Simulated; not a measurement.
Debugging a few random alloy cells with their mixing energies of Os-Rh random alloys (unnamed code's Python interface).

Notebook, run cell by cell (the value of a cell's last expression is shown):

In [1]:
```python
from collections import Counter
import csv
import warnings

import dft as az
import numpy as np
```

In [2]:
```python
def fcc(first, a):
    return (
        az.Lattice.fcc(a)
        .space_group(225)
        .atom(first, [0, 0, 0])
        .primitive()
    )
```

In [3]:
```python
A_FIRST, A_LAST = 3.82, 3.8


def solve(name, crystal):
    calc = (
        crystal.calculation()
        .functional("lda")
        .basis(40)
        .kpoints(spacing=0.33)
        .occupations("gaussian", width=0.1)
        .scf(max_iterations=100)
        .band_table()
    )
    calc = calc.relax(force_tolerance=0.03, max_steps=30, fix_cell=["shape"])
    return calc.run(threads=1, pin="off")
```

In [4]:
```python
def volume_per_atom(outcome):
    return abs(np.linalg.det(outcome.lattice.cell_ang)) / len(outcome.lattice.sites)
```

In [5]:
```python
def counts(outcome):
    return Counter(site.symbol for site in outcome.lattice.sites)
```

In [6]:
```python
warnings.simplefilter("ignore", az.DeckWarning)
```

In [7]:
```python
phases = {"Os": fcc("Os", A_FIRST), "Rh": fcc("Rh", A_LAST)}
for k in [5]:
    a = A_FIRST + (A_LAST - A_FIRST) * k / 8
    supercell = fcc("Os", a).supercell(2).resolved()
    for seed in [63]:
        drawn = supercell.site_disorder().occupy("Os", Os=8 - k, Rh=k).random(seed=seed)
        phases[f"Os{8 - k}Rh{k} seed {seed}"] = drawn.crystal
```

In [8]:
```python
done = {name: solve(name, crystal) for name, crystal in phases.items()}
```
```text
Traceback (most recent call last):
  File "<cell 8>", line 1, in <module>
    done = {name: solve(name, crystal) for name, crystal in phases.items()}
                  ~~~~~^^^^^^^^^^^^^^^
  File "<cell 3>", line 15, in solve
    return calc.run(threads=1, pin="off")
           ~~~~~~~~^^^^^^^^^^^^^^^^^^^^^^
  ...
dft.RefusalError: inconsistent input (basis.ecutwfc, kpoints): the smallest per-k basis holds n_pw = 6 plane waves (k-point 13, counted from 0 among those solved) but the deck needs at least 9 band(s) per channel, and no run solves more bands than the smallest per-k basis has plane waves; raise basis.ecutwfc until the smallest per-k basis, which caps the automatic band count, holds at least 9 plane waves
```

Why does it end like this?

The fault: a cutoff meant in rydberg is read as eV, so the basis is far too small. Mended:

```diff
--- before
+++ after
@@
         .functional("lda")
-        .basis(40)
+        .basis(450)
+        .scf(max_iterations=100)
         .kpoints(spacing=0.33)
         .occupations("gaussian", width=0.1)
-        .scf(max_iterations=100)
         .band_table()
```

Run as a notebook:

(earlier cells as before)

**Cell 3**
```python
A_FIRST, A_LAST = 3.82, 3.8


def solve(name, crystal):
    calc = (
        crystal.calculation()
        .functional("lda")
        .basis(450)
        .scf(max_iterations=100)
        .kpoints(spacing=0.33)
        .occupations("gaussian", width=0.1)
        .band_table()
    )
    calc = calc.relax(force_tolerance=0.03, max_steps=30, fix_cell=["shape"])
    return calc.run(threads=1, pin="off")
```

**Cell 4**
```python
def volume_per_atom(outcome):
    return abs(np.linalg.det(outcome.lattice.cell_ang)) / len(outcome.lattice.sites)
```

**Cell 5**
```python
def counts(outcome):
    return Counter(site.symbol for site in outcome.lattice.sites)
```

**Cell 6**
```python
warnings.simplefilter("ignore", az.DeckWarning)
```

**Cell 7**
```python
phases = {"Os": fcc("Os", A_FIRST), "Rh": fcc("Rh", A_LAST)}
for k in [5]:
    a = A_FIRST + (A_LAST - A_FIRST) * k / 8
    supercell = fcc("Os", a).supercell(2).resolved()
    for seed in [63]:
        drawn = supercell.site_disorder().occupy("Os", Os=8 - k, Rh=k).random(seed=seed)
        phases[f"Os{8 - k}Rh{k} seed {seed}"] = drawn.crystal
```

**Cell 8**
```python
done = {name: solve(name, crystal) for name, crystal in phases.items()}
```

**Cell 9**
```python
# mixing quantities against the straight line between the end members, both on this lattice
x = {name: counts(o)["Rh"] / (counts(o)["Os"] + counts(o)["Rh"]) for name, o in done.items()}
first, last = min(x, key=x.get), max(x, key=x.get)
energy = {name: o.report["energy_sigma0_ev"] / len(o.lattice.sites) for name, o in done.items()}
volume = {name: volume_per_atom(o) for name, o in done.items()}
rows = []
for name in sorted(done, key=x.get):
    line = lambda table: (1 - x[name]) * table[first] + x[name] * table[last]
    rows.append((name, x[name], 1000 * (energy[name] - line(energy)), volume[name], 100 * (volume[name] / line(volume) - 1)))
with open("random_alloy.csv", "w", newline="") as handle:
    writer = csv.writer(handle)
    writer.writerow(["cell", "x(Rh)", "E_mix (meV/atom)", "V (A^3/atom)", "excess V (%)"])
    writer.writerows([round(v, 4) if isinstance(v, float) else v for v in row] for row in rows)
print(open("random_alloy.csv").read())
```
Output:
```text
cell,x(Rh),E_mix (meV/atom),V (A^3/atom),excess V (%)
Os,0.0,0.0,13.734,0.0
Os3Rh5 seed 63,0.625,-5.6577,13.3853,-0.2292
Rh,1.0,0.0,13.2253,0.0
```

Notes:
- Atoms and volume are relaxed with the cell's shape held, which in cells of lower than cubic symmetry can hide stresses and shift volumes.
- Spin-orbit coupling, which matters for elements this heavy, is left out.
- Cells of eight mixed sites are far from the random limit, and both end members stand on the same lattice, which need not be their own. Differences under about 40 meV an atom lie within the error of mesh and functional.
- The cells are prototypes set up for this calculation and needn't exist.
- Hardware and time: 34 s on 1 thread of Intel(R) Xeon(R) 6975P-C (Granite Rapids), on a shared host, peak memory 0.56 GiB.

(Lines on the test bed's own set-up are left out of the output.)
